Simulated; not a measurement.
# ZrTi2C3: properties of a relaxed candidate, part 2 of 3

The task, for ZrTi2C3: see whether it has a gap, which orbitals make up the states near it and how charge is shared, tighten the relaxation and test it by its phonons.

DFT PBE, scalar-relativistic, plane waves, PAW. Earlier steps stand in the parts before.

**3. Relaxing to 0.001 eV/Å, on the response runs' mesh and smearing**

Contents of input.yaml:

```yaml
crystal:
  lattice:
    - [-1.5878027, 1.5878027, 6.6866059]
    - [1.5878027, -1.5878027, 6.6866059]
    - [1.5878027, 1.5878027, -6.6866059]
  atoms:
    - { symbol: Zr, position: [0.0, 0.0, 0.0] }
    - { symbol: Ti, position: [0.670457, 0.670457, 0.0] }
    - { symbol: Ti, position: [0.329543, 0.329543, 0.0] }
    - { symbol: C, position: [0.827913, 0.827913, 0.0] }
    - { symbol: C, position: [0.5, 0.5, 0.0] }
    - { symbol: C, position: [0.172087, 0.172087, 0.0] }
basis:
  ecutwfc: 420
kpoints:
  mp_grid: { grid: [16, 16, 16] }
hamiltonian:
  xc: pbe
scf:
  occupations: { method: fermi_dirac, width: 0.15 }
output:
  forces: true
  stress: true
  eigenvalues: true
relax:
  adjacent_minimum: "off"
  f_tol: 0.001
  max_steps: 60
  cell: { stress_tol: 0.01 }
```

Command:

```bash
dft run input.yaml --threads 4 --pin off --max-ram 8192MiB --backend cpu --events-out ev --progress --plain --runs-dir out
```

The program printed:

```text
Warning: RAYON_NUM_THREADS=4 ignored (pool sized by the plan → 4); use --threads N
basis.fft_grid_basis auto: the FFT boxes are laid along the combinations [[1, 0, 1], [0, 1, 1], [0, 0, 1]] of the cell's own vectors, 3.176, 3.176 and 7.054 Å long. The dense box has 24×24×48 points. Along the cell's own vectors, as sized, it would have 48×48×48, 4.00 times as many. Of the 16 symmetry operations that the crystal satisfies within crystal.symmetry.tolerance (time reversal apart; of a slab, those that keep its plane) the dense box along the cell's own vectors carries 16, and the one as laid loses 12 of those. basis.fft_grid_basis: typed keeps the cell's own vectors: state it where this run's energies or levels are differenced outside the engine with another run's, or held beside a run that keeps those vectors.
band count auto-derived: 31 (N_el = 48.0; filled up to band 24; 30 by the electrons, moments and atoms)
Engine: dft, x86_64-unknown-linux-gnu
Pseudopotentials: kind: paw
Pseudopotential: Zr, paw, valence charge 12, recommended cutoff 420 eV (normal), Zr.paw
Pseudopotential: Ti, paw, valence charge 12, recommended cutoff 420 eV (normal), Ti.paw
Pseudopotential: C, paw, valence charge 4, recommended cutoff 420 eV (normal), C.paw
Functional definition: PBE
  parameter kappa = 0.804
  parameter beta = 0.06672455060314922
  exchange = pbe_x(kappa = kappa, mu = beta*pi^2/3)
  correlation = pbe_c(beta = beta)
Crystal: 6 atoms, lattice volume = 67.431 Å³
Basis set: ecut = 420 eV, 1331 PW (Γ), FFT grids on a1+a3, a2+a3, a3, exchange–correlation on 48×48×96 points (8 copies of the dense FFT grid, shifted against one another)
Bands: 31, of which v1, the nominal top of the filled ones, is band 24 counted from 1 (23 counted from 0)
Symmetry: 16 space group operations
Space group: I4/mmm (ITA 139), of the structure as read, at distance tolerance 4.1e-5 Å
k-points: 349 of 4096
Non-local potential: Zr, projectors of the file, l = 0: 3, l = 1: 2, l = 2: 2, l = 3: 2
Non-local potential: Ti, projectors of the file, l = 0: 3, l = 1: 2, l = 2: 3, l = 3: 1
Non-local potential: C, projectors of the file, l = 0: 2, l = 1: 2, l = 2: 1
PAW form: soft (Blöchl's): semilocal exchange-correlation on the pseudo side does not see the compensation charge
PAW one-centre angular grid: Zr, 590 points (default); XC on 64 Gauss nodes
PAW one-centre angular grid: Ti, 590 points (default); XC on 64 Gauss nodes
PAW one-centre angular grid: C, 110 points (default); XC on 64 Gauss nodes
Initial density: superposition of atomic densities (neutral atoms: chi_scale 0, normalization atom), corrected by the library's trained network
Initial wavefunctions: pseudopotential atomic-orbital guess
Functional: x = pbe(κ = 0.804, μ = 0.2195149727645171), c = pbe(β = 0.06672455060314922)
SCF iter   1: F=—  HF=-9940.617729 eV  |F-HF|=—  |Δ(HF+E_count)|=         —  Δρ=5.42e-3  dr2=5.93e-2  ethr=1.77e-3  ⟨swp⟩=4.3  Hψ=40485  notcnv=0
preconditioner: auto → Kerker (q_TF=auto, 2.578 Å⁻¹)  [metal: Δε(μ)=0.008 eV  Ē_g=6.753 eV  σ=0.150 eV  W_gap=0.01  n_scr=20 (ndim 8)  ℏωp=22.2 eV  f_vac=0.000  D(μ)=0.99/eV (n_scr^D=2)]
SCF iter   2: F=—  HF=-9940.612507 eV  |F-HF|=—  |Δ(HF+E_count)|=   5.22e-3  Δρ=2.70e-3  dr2=2.00e-2  ethr=1.23e-4  ⟨swp⟩=1.0  Hψ=13612  notcnv=0
SCF iter   3: F=—  HF=-9940.610131 eV  |F-HF|=—  |Δ(HF+E_count)|=   2.38e-3  Δρ=4.92e-4  dr2=1.03e-3  ethr=4.17e-5  ⟨swp⟩=1.8  Hψ=11614  notcnv=0
SCF iter   4: F=—  HF=-9940.609975 eV  |F-HF|=—  |Δ(HF+E_count)|=   1.56e-4  Δρ=1.75e-4  dr2=4.40e-5  ethr=2.14e-6  ⟨swp⟩=2.0  Hψ=12645  notcnv=0
SCF iter   5: F=—  HF=-9940.609971 eV  |F-HF|=—  |Δ(HF+E_count)|=   3.74e-6  Δρ=4.60e-5  dr2=2.33e-6  ethr=9.17e-8  ⟨swp⟩=2.0  Hψ=14036  notcnv=0
SCF iter   6: F=-9940.609971 eV  HF=-9940.609971 eV  |F-HF|=2.97e-8  |Δ(HF+E_count)|=   1.96e-7  Δρ=1.10e-5  dr2=9.17e-8  ethr=2.08e-10  ⟨swp⟩=3.3  Hψ=41982  notcnv=0
the search or the solves at the SCF's close seem to have found levels that the self-consistency loop had missed (the run counts 2). By its estimate they hold under 1e-12 electrons; where the run keeps them, the occupations were computed again with them
SCF 1 converged in 6 iterations: F = -9940.609971 eV  dr2 = 9.17e-8
relax step   1: F+E_penalty+E_count = -9940.60997123 eV  Δ(F+E_penalty+E_count) = +0.000e0 eV  max|allowed force component| = 6.959e-3 eV/Å  Δτ_max = 0.0000 Å  P = +0.073 GPa  Ω = 67.431 Å³  (6 SCF iters, dr2 threshold 1.00e-7 eV, accepted)
Crystal: 6 atoms, lattice volume = 67.454 Å³
Initial density: handed on by an earlier stage of this run
Initial wavefunctions: those handed on with the density
iter 1 solved again at ethr=1.36e-8 eV; its pass at ethr=3.10e-3 eV (dr2=6.53e-6 eV) is discarded
SCF iter   1: F=—  HF=-9940.609943 eV  |F-HF|=—  |Δ(HF+E_count)|=         —  Δρ=8.53e-5  dr2=6.22e-6  ethr=1.36e-8  ⟨swp⟩=1.5  Hψ=43600  notcnv=0
preconditioner: auto → Kerker (q_TF=auto, 2.578 Å⁻¹)  [metal: Δε(μ)=0.005 eV  Ē_g=6.795 eV  σ=0.150 eV  W_gap=0.01  n_scr=20 (ndim 8)  ℏωp=22.1 eV  f_vac=0.000  D(μ)=0.98/eV (n_scr^D=2)]
SCF iter   2: F=—  HF=-9940.609946 eV  |F-HF|=—  |Δ(HF+E_count)|=   3.55e-6  Δρ=3.70e-5  dr2=1.21e-6  ethr=1.30e-8  ⟨swp⟩=2.1  Hψ=12752  notcnv=0
SCF iter   3: F=—  HF=-9940.609946 eV  |F-HF|=—  |Δ(HF+E_count)|=   2.45e-7  Δρ=6.06e-6  dr2=3.70e-8  ethr=2.53e-9  ⟨swp⟩=2.0  Hψ=14660  notcnv=0
iter 4 did not close the SCF: its close was put off for the readings that it lacked (scf_convergence_deferred on its scf_iter line)
SCF iter   4: F=-9940.609946 eV  HF=-9940.609946 eV  |F-HF|=8.44e-10  |Δ(HF+E_count)|=   5.50e-9  Δρ=1.14e-6  dr2=1.54e-9  ethr=7.71e-11  ⟨swp⟩=2.0  Hψ=14686  notcnv=0
iter 5 did not close the SCF: its close was put off for the readings that it lacked (scf_convergence_deferred on its scf_iter line)
SCF iter   5: F=-9940.609946 eV  HF=-9940.609946 eV  |F-HF|=6.37e-11  |Δ(HF+E_count)|=  8.19e-11  Δρ=3.11e-7  dr2=1.15e-10  ethr=3.20e-12  ⟨swp⟩=2.0  Hψ=13883  notcnv=0
SCF iter   6: F=-9940.609946 eV  HF=-9940.609946 eV  |F-HF|=3.64e-12  |Δ(HF+E_count)|=  1.09e-11  Δρ=8.90e-8  dr2=9.99e-12  ethr=1.00e-12  ⟨swp⟩=1.1  Hψ=23100  notcnv=0
SCF 2 converged in 6 iterations: F = -9940.609946 eV  dr2 = 9.99e-12
relax step   2: F+E_penalty+E_count = -9940.60994590 eV  Δ(F+E_penalty+E_count) = +2.533e-5 eV  max|allowed force component| = 3.880e-3 eV/Å  Δτ_max = 0.0002 Å  P = -0.009 GPa  Ω = 67.454 Å³  energy of the carried Pulay correction = -3.279e-5 eV  (6 SCF iters, dr2 threshold 1.66e-8 eV, accepted)
Crystal: 6 atoms, lattice volume = 67.452 Å³
iter 1 solved again at ethr=4.44e-9 eV; its pass at ethr=3.10e-3 eV (dr2=2.13e-6 eV) is discarded
SCF iter   1: F=—  HF=-9940.609946 eV  |F-HF|=—  |Δ(HF+E_count)|=         —  Δρ=3.51e-5  dr2=2.10e-6  ethr=4.44e-9  ⟨swp⟩=1.0  Hψ=43121  notcnv=0
preconditioner: auto → Kerker (q_TF=auto, 2.578 Å⁻¹)  [metal: Δε(μ)=0.005 eV  Ē_g=6.796 eV  σ=0.150 eV  W_gap=0.01  n_scr=20 (ndim 8)  ℏωp=22.1 eV  f_vac=0.000  D(μ)=0.98/eV (n_scr^D=2)]
SCF iter   2: F=—  HF=-9940.609950 eV  |F-HF|=—  |Δ(HF+E_count)|=   4.22e-6  Δρ=1.92e-5  dr2=8.29e-7  ethr=4.37e-9  ⟨swp⟩=2.0  Hψ=12788  notcnv=0
SCF iter   3: F=—  HF=-9940.609950 eV  |F-HF|=—  |Δ(HF+E_count)|=   1.51e-7  Δρ=3.46e-6  dr2=2.77e-8  ethr=1.73e-9  ⟨swp⟩=2.0  Hψ=13652  notcnv=0
SCF iter   4: F=—  HF=-9940.609950 eV  |F-HF|=—  |Δ(HF+E_count)|=   5.29e-9  Δρ=1.09e-6  dr2=2.25e-9  ethr=5.77e-11  ⟨swp⟩=2.0  Hψ=13731  notcnv=0
iter 5 did not close the SCF: its close was put off for the readings that it lacked (scf_convergence_deferred on its scf_iter line)
SCF iter   5: F=-9940.609950 eV  HF=-9940.609950 eV  |F-HF|=3.82e-11  |Δ(HF+E_count)|=  4.24e-10  Δρ=3.41e-7  dr2=9.79e-11  ethr=4.68e-12  ⟨swp⟩=2.0  Hψ=13923  notcnv=0
SCF iter   6: F=-9940.609950 eV  HF=-9940.609950 eV  |F-HF|=3.64e-12  |Δ(HF+E_count)|=  1.82e-12  Δρ=7.69e-8  dr2=3.75e-12  ethr=1.00e-12  ⟨swp⟩=2.0  Hψ=30471  notcnv=0
SCF 3 converged in 6 iterations: F = -9940.609950 eV  dr2 = 3.75e-12
relax step   3: F+E_penalty+E_count = -9940.60994960 eV  Δ(F+E_penalty+E_count) = -3.694e-6 eV  max|allowed force component| = 1.794e-3 eV/Å  Δτ_max = 0.0001 Å  P = -0.006 GPa  Ω = 67.452 Å³  energy of the carried Pulay correction = -3.054e-5 eV  (6 SCF iters, dr2 threshold 9.41e-10 eV, accepted)
Crystal: 6 atoms, lattice volume = 67.450 Å³
iter 1 solved again at ethr=1.10e-9 eV; its pass at ethr=3.10e-3 eV (dr2=5.29e-7 eV) is discarded
SCF iter   1: F=—  HF=-9940.609948 eV  |F-HF|=—  |Δ(HF+E_count)|=         —  Δρ=1.99e-5  dr2=5.42e-7  ethr=1.10e-9  ⟨swp⟩=1.0  Hψ=43127  notcnv=0
SCF iter   2: F=—  HF=-9940.609953 eV  |F-HF|=—  |Δ(HF+E_count)|=   4.34e-6  Δρ=1.05e-5  dr2=1.91e-7  ethr=1.10e-9  ⟨swp⟩=2.1  Hψ=16979  notcnv=0
SCF iter   3: F=—  HF=-9940.609953 eV  |F-HF|=—  |Δ(HF+E_count)|=   3.95e-8  Δρ=1.91e-6  dr2=7.43e-9  ethr=3.97e-10  ⟨swp⟩=2.0  Hψ=13773  notcnv=0
SCF iter   4: F=—  HF=-9940.609953 eV  |F-HF|=—  |Δ(HF+E_count)|=   1.23e-9  Δρ=6.71e-7  dr2=6.43e-10  ethr=1.55e-11  ⟨swp⟩=2.0  Hψ=13788  notcnv=0
iter 5 did not close the SCF: its close was put off for the readings that it lacked (scf_convergence_deferred on its scf_iter line)
SCF iter   5: F=-9940.609953 eV  HF=-9940.609953 eV  |F-HF|=1.82e-11  |Δ(HF+E_count)|=  1.09e-10  Δρ=1.54e-7  dr2=3.16e-11  ethr=1.34e-12  ⟨swp⟩=2.0  Hψ=13862  notcnv=0
SCF iter   6: F=-9940.609953 eV  HF=-9940.609953 eV  |F-HF|=3.64e-12  |Δ(HF+E_count)|=  7.28e-12  Δρ=5.07e-8  dr2=1.46e-12  ethr=1.00e-12  ⟨swp⟩=2.0  Hψ=30666  notcnv=0
SCF 4 converged in 6 iterations: F = -9940.609953 eV  dr2 = 1.46e-12
relax step   4: F+E_penalty+E_count = -9940.60995254 eV  Δ(F+E_penalty+E_count) = -2.940e-6 eV  max|allowed force component| = 5.594e-4 eV/Å  Δτ_max = 0.0001 Å  P = -0.000 GPa  Ω = 67.450 Å³  energy of the carried Pulay correction = -2.786e-5 eV  (6 SCF iters, dr2 threshold 2.01e-10 eV, accepted)
Initial wavefunctions: pseudopotential atomic-orbital guess (no wavefunctions were taken with the density)
iter 1 solved again at ethr=3.32e-8 eV; its pass at ethr=3.10e-3 eV (dr2=1.59e-5 eV) is discarded
SCF iter   1: F=—  HF=-9940.609974 eV  |F-HF|=—  |Δ(HF+E_count)|=         —  Δρ=2.82e-6  dr2=1.78e-9  ethr=3.32e-8  ⟨swp⟩=3.5  Hψ=69976  notcnv=0
eigensolver tolerance schedule: the retry pair's looser diagonalisation over-reported the residual by 8944.03 of it (diagonalisation noise at 0.11 of the residual, at the tolerance the schedule requests for it); recorded, not acted on — ethr = c·dr2/N_el stays at c = 1.0e-1
SCF iter   2: F=—  HF=-9940.609979 eV  |F-HF|=—  |Δ(HF+E_count)|=   5.23e-6  Δρ=1.25e-6  dr2=2.88e-10  ethr=3.71e-12  ⟨swp⟩=3.0  Hψ=27507  notcnv=0
SCF iter   3: F=—  HF=-9940.609979 eV  |F-HF|=—  |Δ(HF+E_count)|=  1.87e-10  Δρ=8.61e-7  dr2=1.30e-10  ethr=1.00e-12  ⟨swp⟩=1.0  Hψ=10819  notcnv=0
iter 4 did not close the SCF: its close was put off for the readings that it lacked (scf_convergence_deferred on its scf_iter line)
SCF iter   4: F=-9940.609979 eV  HF=-9940.609979 eV  |F-HF|=1.82e-12  |Δ(HF+E_count)|=  1.76e-10  Δρ=5.94e-8  dr2=6.94e-13  ethr=1.00e-12  ⟨swp⟩=2.0  Hψ=14462  notcnv=0
iter 5 did not close the SCF: its close was put off for the readings that it lacked (scf_convergence_deferred on its scf_iter line)
SCF iter   5: F=-9940.609979 eV  HF=-9940.609979 eV  |F-HF|=3.64e-12  |Δ(HF+E_count)|=  3.64e-12  Δρ=3.40e-8  dr2=1.88e-13  ethr=1.00e-12  ⟨swp⟩=1.0  Hψ=10819  notcnv=0
iter 6 did not close the SCF: its close was put off for the readings that it lacked (scf_convergence_deferred on its scf_iter line)
SCF iter   6: F=-9940.609979 eV  HF=-9940.609979 eV  |F-HF|=0.00e0  |Δ(HF+E_count)|=  3.64e-12  Δρ=4.38e-9  dr2=7.07e-15  ethr=1.00e-12  ⟨swp⟩=1.0  Hψ=10819  notcnv=0
iter 7 did not close the SCF: its close was put off for the readings that it lacked (scf_convergence_deferred on its scf_iter line)
SCF iter   7: F=-9940.609979 eV  HF=-9940.609979 eV  |F-HF|=0.00e0  |Δ(HF+E_count)|=  1.82e-12  Δρ=2.11e-9  dr2=1.28e-15  ethr=1.00e-12  ⟨swp⟩=1.0  Hψ=10819  notcnv=0
SCF iter   8: F=-9940.609979 eV  HF=-9940.609979 eV  |F-HF|=0.00e0  |Δ(HF+E_count)|=  3.64e-12  Δρ=4.20e-10  dr2=8.83e-17  ethr=1.00e-12  ⟨swp⟩=1.8  Hψ=24322  notcnv=0
SCF 5 converged in 8 iterations: F = -9940.609979 eV  dr2 = 8.83e-17
relax step   5: F+E_penalty+E_count = -9940.60997948 eV  Δ(F+E_penalty+E_count) = -2.694e-5 eV  max|allowed force component| = 5.571e-4 eV/Å  Δτ_max = 0.0000 Å  P = +0.000 GPa  Ω = 67.450 Å³  stress off target by 4.10e-3 GPa  SCF on the basis re-selected at this cell (its energy is not comparable with the rows above)  (8 SCF iters)
basis re-selected at this cell: Δ(F+E_penalty+E_count) = -2.694e-5 eV, ΔP = +0.001 GPa vs the last step (what re-selecting the basis moved, of the pressure what is left beyond the Pulay correction that the steps carried, after the strain that the cell walked since its last selection, with what the two solves' SCF thresholds leave and, on support functions, any second-order correction that the steps lacked; it is no measure of the basis error at this ecutwfc). This SCF's stress stands 4.10e-3 GPa from its target on what of the cell is left free (relax.cell.stress_tol is 1.00e-2 GPa) and its largest allowed force component is 5.57e-4 eV/Å (relax.f_tol is 1.00e-3 eV/Å): within both
SCF converged after 8 iterations
Free energy (F): -9940.609979 eV
Harris-Foulkes:  -9940.609979 eV  (|F-HF|=0.00e0)
Internal energy: -9940.534176 eV  (E = F + TS)
E sigma→0 (E₀):  -9940.572078 eV
Entropy (-TS):   -0.075803 eV (-12.634 meV/atom)
Fermi energy:    14.527012 eV
--- Per-component energies (eV) ---
  E_band       = -280.747481
  E_kinetic    = 1146.044193
  E_local      = -2206.543155  (includes V_loc(G=0)·N_el)
  E_nonlocal   = 168.706948
  E_hartree    = 833.369879
  E_xc         = -505.856906
  E_vxc        = -620.394902  (∫ρ·V_xc dr)
  E_paw        = -5342.157507  (= ΣΔE_a)
  E_vpaw       = -435.300576  (= ΣTr[D̂ρ^β])
  E_aug_tail   = 0.000254  (compensation charges beyond the density's cutoff)
  E_ewald      = -4034.097882
  E_smearing   = -0.075803  (= −TS)
  E_closure    = 0.000000  (closes the sum)
  Σ components = -9940.609979   (vs F -9940.609979, Δ=0.00e0)
--- Forces (eV/Å), atoms counted from 1 ---
  atom   1  Zr    -0.00000000     0.00000000     0.00000000
  atom   2  Ti     0.00000000     0.00000000    -0.00051917
  atom   3  Ti    -0.00000000    -0.00000000     0.00051917
  atom   4  C      0.00000000     0.00000000    -0.00055710
  atom   5  C      0.00000000    -0.00000000     0.00000000
  atom   6  C      0.00000000    -0.00000000     0.00055710
  max |Σ_I F_I| component: 2.17e-19 eV/Å
--- Stress (GPa, compression-positive) ---
       -0.001409       0.000000       0.000000
        0.000000      -0.001409       0.000000
        0.000000       0.000000       0.004099
  P = ⅓ Tr σ = 0.0004 GPa (0.004 kbar)
--- Band table (eV; the first three rows and the last of 349) ---
  k-point 0: bands = ["-42.2074", "-42.1651", "-33.1300", "-18.5281", "-18.4179", "-18.4179", "-18.3478", "-18.3372", "-18.3372", "-11.3876", "-11.0264", "-11.0264", "2.6060", "4.1648", "4.6613", "10.8247", "11.0279", "13.2904", "13.4807", "13.9291", "13.9291", "14.3170", "14.3170", "15.3406", "15.3587", "15.3587", "15.8293", "15.8558", "15.8558", "16.1300", "16.3959"]
  k-point 1: bands = ["-42.2055", "-42.1648", "-33.1253", "-18.5273", "-18.4294", "-18.4244", "-18.3436", "-18.3420", "-18.3407", "-11.3814", "-11.0554", "-11.0493", "2.7209", "4.2813", "4.7367", "10.8066", "10.9479", "12.9377", "12.9780", "13.5651", "13.8114", "14.5212", "14.5774", "14.7736", "14.9436", "14.9721", "15.2792", "16.2995", "16.3398", "16.3655", "17.1199"]
  k-point 2: bands = ["-42.1999", "-42.1638", "-33.1120", "-18.5259", "-18.4522", "-18.4429", "-18.3609", "-18.3558", "-18.3301", "-11.3641", "-11.1343", "-11.1139", "3.0397", "4.5960", "4.9406", "10.7192", "10.7421", "12.3327", "12.5653", "12.8176", "12.9082", "13.1723", "14.5145", "14.5272", "14.7927", "15.5254", "15.6464", "16.4400", "16.9012", "17.1435", "17.6584"]
  k-point 348: bands = ["-42.2073", "-42.1652", "-33.1300", "-18.5302", "-18.4184", "-18.4184", "-18.3452", "-18.3367", "-18.3367", "-11.3902", "-11.0264", "-11.0264", "3.3029", "3.4139", "4.4502", "11.7061", "12.2672", "12.3855", "12.8802", "14.0115", "14.0115", "14.3219", "14.3219", "14.5113", "14.6402", "14.6402", "14.6654", "16.1809", "16.6658", "17.2392", "17.2392"]
--- Relaxed structure (4 steps of the walk, 4 accepted, 1 SCFs on fresh bases) ---
  F+E_penalty+E_count = -9940.60997948 eV   max|allowed force component| = 5.571e-4 eV/Å   (the final SCF, on the basis selected at the relaxed cell)
  cell:  # Å, volume = 67.4501 Å³
    - [-1.5879530615575117, 1.5879530615575117, 6.687248229311116]
    - [1.5879530615575117, -1.5879530615575117, 6.687248229311116]
    - [1.5879530615575117, 1.5879530615575117, -6.687248229311116]
  atoms:
    - { symbol: Zr, position: [3.378028494264134e-22, 3.3780284942641353e-22, 3.195747986226211e-37] }
    - { symbol: Ti, position: [0.6704297836994364, 0.6704297836994364, -2.3616497019160672e-35] }
    - { symbol: Ti, position: [0.3295702163005635, 0.3295702163005635, -1.1413055906163948e-35] }
    - { symbol: C, position: [0.827940787661137, 0.827940787661137, -3.0795581575846286e-35] }
    - { symbol: C, position: [0.49999999999999994, 0.49999999999999994, -1.7751681332683713e-35] }
    - { symbol: C, position: [0.17205921233886287, 0.17205921233886287, -6.247662744660254e-36] }
```

Wall time 27 s (4 threads of Intel Xeon 6975P-C (Granite Rapids), shared host); peak memory 0.91 GiB.

Relaxation path:

| step | energy from step 1 (eV/cell) | largest force component (eV/Å) | pressure (GPa) | volume (Å³) |
| --- | --- | --- | --- | --- |
| 1 | 0.0000 | 0.0070 | 0.07 | 67.43 |
| 2 | 0.0000 | 0.0039 | -0.01 | 67.45 |
| 3 | 0.0000 | 0.0018 | -0.01 | 67.45 |
| 4 | 0.0000 | 0.0006 | 0.00 | 67.45 |
| 5 | 0.0000 | 0.0006 | 0.00 | 67.45 |

Step 1 is the start. Step 5 repeats the geometry before it on a plane-wave basis chosen anew for that cell, so its energy need not be comparable with the rows above.

Lengths and angles in the start's conventional setting:

|  | before | after | change |
| --- | --- | --- | --- |
| a (Å) | 3.176 | 3.176 | 0.0 % |
| b (Å) | 3.176 | 3.176 | 0.0 % |
| c (Å) | 13.373 | 13.374 | 0.0 % |
| volume (Å³/atom) | 11.24 | 11.24 | 0.0 % |
| shortest distance (Å) | 2.106 | 2.107 | 0.0 % |
| space group (0.01 Å) | I4/mmm | I4/mmm | same |

Forces and stress were held to the start's 16 operations: a distortion of lower symmetry was not tested.

**4. Variant: structure, spin_polarized true**

Contents of input.yaml:

```yaml
crystal:
  lattice:
    - [-1.5879530616, 1.5879530616, 6.6872482293]
    - [1.5879530616, -1.5879530616, 6.6872482293]
    - [1.5879530616, 1.5879530616, -6.6872482293]
  atoms:
    - { symbol: Zr, position: [0.0, 0.0, 0.0], spin: 0.2 }
    - { symbol: Ti, position: [0.6704297837, 0.6704297837, 0.0], spin: 0.2 }
    - { symbol: Ti, position: [0.3295702163, 0.3295702163, 0.0], spin: 0.2 }
    - { symbol: C, position: [0.8279407877, 0.8279407877, 0.0], spin: 0.2 }
    - { symbol: C, position: [0.5, 0.5, 0.0], spin: 0.2 }
    - { symbol: C, position: [0.1720592123, 0.1720592123, 0.0], spin: 0.2 }
basis:
  ecutwfc: 420
kpoints:
  mp_grid: { grid: [16, 16, 16] }
hamiltonian:
  xc: pbe
scf:
  occupations: { method: fermi_dirac, width: 0.15 }
output:
  forces: true
  eigenvalues: true
  stress: true
magnetization:
  spin_polarized: true
```

Command:

```bash
dft run input.yaml --threads 4 --pin off --max-ram 8192MiB --backend cpu --events-out ev --progress --plain --runs-dir out
```

The program printed, cut to the lines that bear on the results:

```text
Warning: RAYON_NUM_THREADS=4 ignored (pool sized by the plan → 4); use --threads N
[...]
band count auto-derived: 32 (N_el = 48.0; filled up to band 24; 31 by the electrons, moments and atoms)
[...]
[... 5 set-up lines as earlier in the session ...]
[...]
Crystal: 6 atoms, lattice volume = 67.450 Å³
[...]
WARN: the starting moments were not kept: the SCF closed with an absolute magnetisation of 2.8e-7 μB, where they sum to 1.2 μB in size (6 sites). That is at most 0.1 of that sum. Measured as dr2_m measures the in/out step, that magnetisation stands 8.9e-15 eV from none, at or under the [...]
Fermi energy:    14.527009 eV
[...]
--- Forces (eV/Å), atoms counted from 1 ---
  atom   1  Zr     0.00000000     0.00000000     0.00000000
  atom   2  Ti     0.00000000     0.00000000    -0.00059068
  atom   3  Ti     0.00000000    -0.00000000     0.00059068
  atom   4  C      0.00000000     0.00000000    -0.00055290
  atom   5  C     -0.00000000     0.00000000     0.00000000
  atom   6  C     -0.00000000     0.00000000     0.00055290
[...]
--- Stress (GPa, compression-positive) ---
       -0.001440       0.000000       0.000000
        0.000000      -0.001440      -0.000000
        0.000000       0.000000       0.004164
  P = ⅓ Tr σ = 0.0004 GPa (0.004 kbar)
--- Band table (eV; the first three rows and the last of 698) ---
[...]
```

Run time: 20 s. Hardware: 4 threads of Intel Xeon 6975P-C (Granite Rapids), shared host; peak memory 1.3 GiB.

```csv
run,ending,energy change,pressure (GPa),gap (eV),force (eV/Å),cycles,time
step 3,converged,0,0.0,0.00,0.00,32,27 s
variant,converged,0.0 meV/atom,0.0,0.00,0.00,11,20 s
```


(Part 2 of 3 ends here.)
